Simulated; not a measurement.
# Ga24Pt24N24 interface cell: levels of theory, part 2 of 2

Aim: for Ga24Pt24N24 interface cell, compare levels of theory; the runs are relaxing cell and atoms and single point.

DFT PBEsol, scalar-relativistic, plane waves, PAW, and further levels as typed in the inputs. Earlier steps stand in the parts before.

## 3. Single point: PBE, mesh 4×4×1

It takes the final geometry of step 2.

Contents of input.yaml:

```yaml
crystal:
  lattice:
    - [4.7835, 2.7617550127, 0.0]
    - [-4.7835, 2.7617550127, 0.0]
    - [0.0, 0.0, 34.6393388677]
  atoms:
    - { symbol: "N", position: [0.0, 0.0, -5.64777e-05] }
    - { symbol: Ga, position: [0.3331032716, 0.3343305278, 0.0180774817] }
    - { symbol: "N", position: [0.3324044022, 0.333457468, 0.0747960605] }
    - { symbol: Ga, position: [0.0, 0.0, 0.0932248619] }
    - { symbol: "N", position: [0.0, 0.0, 0.1495570561] }
    - { symbol: Ga, position: [0.3335600293, 0.3332316021, 0.1679235023] }
    - { symbol: "N", position: [0.3334755768, 0.333331806, 0.2242735979] }
    - { symbol: Ga, position: [0.0, 0.0, 0.2426720592] }
    - { symbol: "N", position: [0.0, 0.0, 0.2990096492] }
    - { symbol: Ga, position: [0.33314051, 0.3331740057, 0.3174810669] }
    - { symbol: "N", position: [0.3330268706, 0.3330439283, 0.3738343341] }
    - { symbol: Ga, position: [0.0, 0.0, 0.3924798609] }
    - { symbol: "N", position: [0.0, 0.0, 0.4489796856] }
    - { symbol: Ga, position: [0.3351171754, 0.3351150455, 0.4670792263] }
    - { symbol: "N", position: [0.335494376, 0.3354861708, 0.5234916165] }
    - { symbol: Ga, position: [0.0, 0.0, 0.5410896733] }
    - { symbol: "N", position: [0.3333333333, 0.6666666667, 0.0005779828] }
    - { symbol: Ga, position: [0.6656694722, 0.9987727438, 0.0180774817] }
    - { symbol: "N", position: [0.666542532, 0.9989469343, 0.0747960605] }
    - { symbol: Ga, position: [0.3333333333, 0.6666666667, 0.0933553398] }
    - { symbol: "N", position: [0.3333333333, 0.6666666667, 0.1496278854] }
    - { symbol: Ga, position: [0.6667683979, 1.0003284272, 0.1679235023] }
    - { symbol: "N", position: [0.666668194, 1.0001437708, 0.2242735979] }
    - { symbol: Ga, position: [0.3333333333, 0.6666666667, 0.2426911016] }
    - { symbol: "N", position: [0.3333333333, 0.6666666667, 0.2990555371] }
    - { symbol: Ga, position: [0.6668259943, 0.9999665044, 0.3174810669] }
    - { symbol: "N", position: [0.6669560717, 0.9999829423, 0.3738343341] }
    - { symbol: Ga, position: [0.3333333333, 0.6666666667, 0.3921558028] }
    - { symbol: "N", position: [0.3333333333, 0.6666666667, 0.4484534831] }
    - { symbol: Ga, position: [0.6648849545, 1.0000021299, 0.4670792263] }
    - { symbol: "N", position: [0.6645138292, 1.0000082052, 0.5234916165] }
    - { symbol: Ga, position: [0.3333333333, 0.6666666667, 0.5445981913] }
    - { symbol: "N", position: [0.6666666667, 0.3333333333, 0.001680885] }
    - { symbol: Ga, position: [0.0012272562, 0.6668967284, 0.0180774817] }
    - { symbol: "N", position: [0.0010530657, 0.6675955978, 0.0747960605] }
    - { symbol: Ga, position: [0.6666666667, 0.3333333333, 0.092861384] }
    - { symbol: "N", position: [0.6666666667, 0.3333333333, 0.1493322139] }
    - { symbol: Ga, position: [-0.0003284272, 0.6664399707, 0.1679235023] }
    - { symbol: "N", position: [-0.0001437708, 0.6665244232, 0.2242735979] }
    - { symbol: Ga, position: [0.6666666667, 0.3333333333, 0.2427491843] }
    - { symbol: "N", position: [0.6666666667, 0.3333333333, 0.2990910094] }
    - { symbol: Ga, position: [3.34956e-05, 0.66685949, 0.3174810669] }
    - { symbol: "N", position: [1.70577e-05, 0.6669731294, 0.3738343341] }
    - { symbol: Ga, position: [0.6666666667, 0.3333333333, 0.3921500276] }
    - { symbol: "N", position: [0.6666666667, 0.3333333333, 0.4484461267] }
    - { symbol: Ga, position: [-2.1299e-06, 0.6648828246, 0.4670792263] }
    - { symbol: "N", position: [-8.2052e-06, 0.664505624, 0.5234916165] }
    - { symbol: Ga, position: [0.6666666667, 0.3333333333, 0.5446666162] }
    - { symbol: Pt, position: [0.0, 0.0, 0.6120310106] }
    - { symbol: Pt, position: [-0.0004564229, 0.4976587031, 0.6098378168] }
    - { symbol: Pt, position: [0.498115126, 0.0004564229, 0.6098378168] }
    - { symbol: Pt, position: [0.5023412969, 0.501884874, 0.6098378168] }
    - { symbol: Pt, position: [0.1675264145, 0.3348767499, 0.677529699] }
    - { symbol: Pt, position: [0.1673503354, 0.8324735855, 0.677529699] }
    - { symbol: Pt, position: [0.6666666667, 0.3333333333, 0.6770519832] }
    - { symbol: Pt, position: [0.6651232501, 0.8326496646, 0.677529699] }
    - { symbol: Pt, position: [0.3339192652, 0.1673504631, 0.7431541142] }
    - { symbol: Pt, position: [0.3333333333, 0.6666666667, 0.7436548019] }
    - { symbol: Pt, position: [0.8326495369, 0.1665688021, 0.7431541142] }
    - { symbol: Pt, position: [0.8334311979, 0.6660807348, 0.7431541142] }
    - { symbol: Pt, position: [0.0, 0.0, 0.8084078942] }
    - { symbol: Pt, position: [-0.0007995538, 0.4994226299, 0.8091154644] }
    - { symbol: Pt, position: [0.5002221837, 0.0007995538, 0.8091154644] }
    - { symbol: Pt, position: [0.5005773701, 0.4997778163, 0.8091154644] }
    - { symbol: Pt, position: [0.1670049748, 0.3330424578, 0.8743959743] }
    - { symbol: Pt, position: [0.166037483, 0.8329950252, 0.8743959743] }
    - { symbol: Pt, position: [0.6666666667, 0.3333333333, 0.8752032244] }
    - { symbol: Pt, position: [0.6669575422, 0.833962517, 0.8743959743] }
    - { symbol: Pt, position: [0.3352010247, 0.1671078236, 0.9399992796] }
    - { symbol: Pt, position: [0.3333333333, 0.6666666667, 0.9409394089] }
    - { symbol: Pt, position: [0.8328921764, 0.1680932011, 0.9399992796] }
    - { symbol: Pt, position: [0.8319067989, 0.6647989753, 0.9399992796] }
scf:
  occupations: { method: gaussian, width: 0.05 }
output: {}
kpoints:
  mp_grid: { grid: [4, 4, 1] }
hamiltonian:
  xc: pbe
```

The run is started by

```sh
$ dft run input.yaml --threads 8 --pin off --max-ram 23552MiB --backend cpu --events-out ev --progress --plain --runs-dir out
```

What it wrote, cut to the lines that bear on the results:

```text
Warning: RAYON_NUM_THREADS=8 ignored (pool sized by the plan → 8); use --threads N
[...]
Pseudopotentials: kind: paw
Pseudopotential: N, paw, valence charge 5, recommended cutoff 420 eV (normal), N.paw
Pseudopotential: Ga, paw, valence charge 13, recommended cutoff 420 eV (normal), Ga.paw
Pseudopotential: Pt, paw, valence charge 18, recommended cutoff 420 eV (normal), Pt.paw
Functional definition: PBE
[...]
Crystal: 72 atoms, lattice volume = 915.231 Å³
Basis set: ecut = 420 eV, 17881 PW (Γ)
Bands: 504, of which v1, the nominal top of the filled ones, is band 432 counted from 1 (431 counted from 0)
Symmetry: 3 space group operations
Space group: P3 (ITA 143), of the structure as read, at distance tolerance 9.7e-5 Å
k-points: 4 of 16 (time reversal used)
[...]
SCF iter   1: F=—  HF=-400576.443361 eV  |F-HF|=—  |Δ(HF+E_count)|=         —  Δρ=9.59e-3  dr2=2.44e1  ethr=1.77e-3  ⟨swp⟩=5.8  Hψ=7009  notcnv=0  defer=147
[...]
SCF iter  21: F=-400576.075943 eV  HF=-400576.075943 eV  |F-HF|=8.65e-8  |Δ(HF+E_count)|=   7.57e-9  Δρ=1.71e-6  dr2=9.06e-8  ethr=1.16e-11  ⟨swp⟩=2.0  Hψ=2697  notcnv=0
[...]
SCF converged after 21 iterations
Free energy (F): -400576.075943 eV
[...]
E sigma→0 (E₀):  -400576.029782 eV
Entropy (-TS):   -0.092322 eV (-1.282 meV/atom)
Fermi energy:    15.435976 eV
[...]
```

Run time: 43 s. Hardware: 8 threads of AMD EPYC 9R14 (Zen 4), shared host; peak memory 6.4 GiB.

## 4. Single point: LDA

It takes the final geometry of step 2.

Changes to input.yaml since step 3:

```diff
@@ -84,2 +84,2 @@
 hamiltonian:
-  xc: pbe
+  xc: lda
```

The run is started by

```sh
$ dft run input.yaml --threads 8 --pin off --max-ram 23552MiB --backend cpu --events-out ev --progress --plain --runs-dir out
```

What it wrote, cut to the lines that bear on the results:

```text
Warning: RAYON_NUM_THREADS=8 ignored (pool sized by the plan → 8); use --threads N
[...]
Pseudopotentials: kind: paw
Pseudopotential: N, paw, valence charge 5, recommended cutoff 420 eV (normal), N.paw
Pseudopotential: Ga, paw, valence charge 13, recommended cutoff 420 eV (normal), Ga.paw
Pseudopotential: Pt, paw, valence charge 18, recommended cutoff 420 eV (normal), Pt.paw
Functional definition: SPW92
[...]
Crystal: 72 atoms, lattice volume = 915.231 Å³
Basis set: ecut = 420 eV, 17881 PW (Γ)
Bands: 504, of which v1, the nominal top of the filled ones, is band 432 counted from 1 (431 counted from 0)
Symmetry: 3 space group operations
Space group: P3 (ITA 143), of the structure as read, at distance tolerance 9.7e-5 Å
k-points: 4 of 16 (time reversal used)
[...]
SCF iter   1: F=—  HF=-391843.959829 eV  |F-HF|=—  |Δ(HF+E_count)|=         —  Δρ=1.43e-2  dr2=2.69e1  ethr=1.77e-3  ⟨swp⟩=5.8  Hψ=6922  notcnv=0  defer=102
[...]
SCF iter  22: F=-391843.281320 eV  HF=-391843.281320 eV  |F-HF|=7.36e-8  |Δ(HF+E_count)|=   8.38e-9  Δρ=1.96e-6  dr2=7.82e-8  ethr=1.16e-11  ⟨swp⟩=2.0  Hψ=2843  notcnv=0
[...]
SCF converged after 22 iterations
Free energy (F): -391843.281320 eV
[...]
E sigma→0 (E₀):  -391843.235164 eV
Entropy (-TS):   -0.092313 eV (-1.282 meV/atom)
Fermi energy:    15.053706 eV
[...]
```

Wall time 43 s (8 threads of AMD EPYC 9R14 (Zen 4), shared host); peak memory 6.4 GiB.

## 5. Summary of results

The summary covers parts 1 to 2.

```
step   level  k mesh  energy (eV)  gap on the mesh (eV)     time
   2  PBEsol   3×3×1  -396155.535                  0.00  3.4 min
   3     PBE   4×4×1  -400576.030                   n/a     43 s
   4     LDA   4×4×1  -391843.235                   n/a     43 s
```

Totals of different systems or levels have different zeros; only balanced differences at one level mean anything.

**Reading.** The runs treat Pt without spin-orbit coupling.
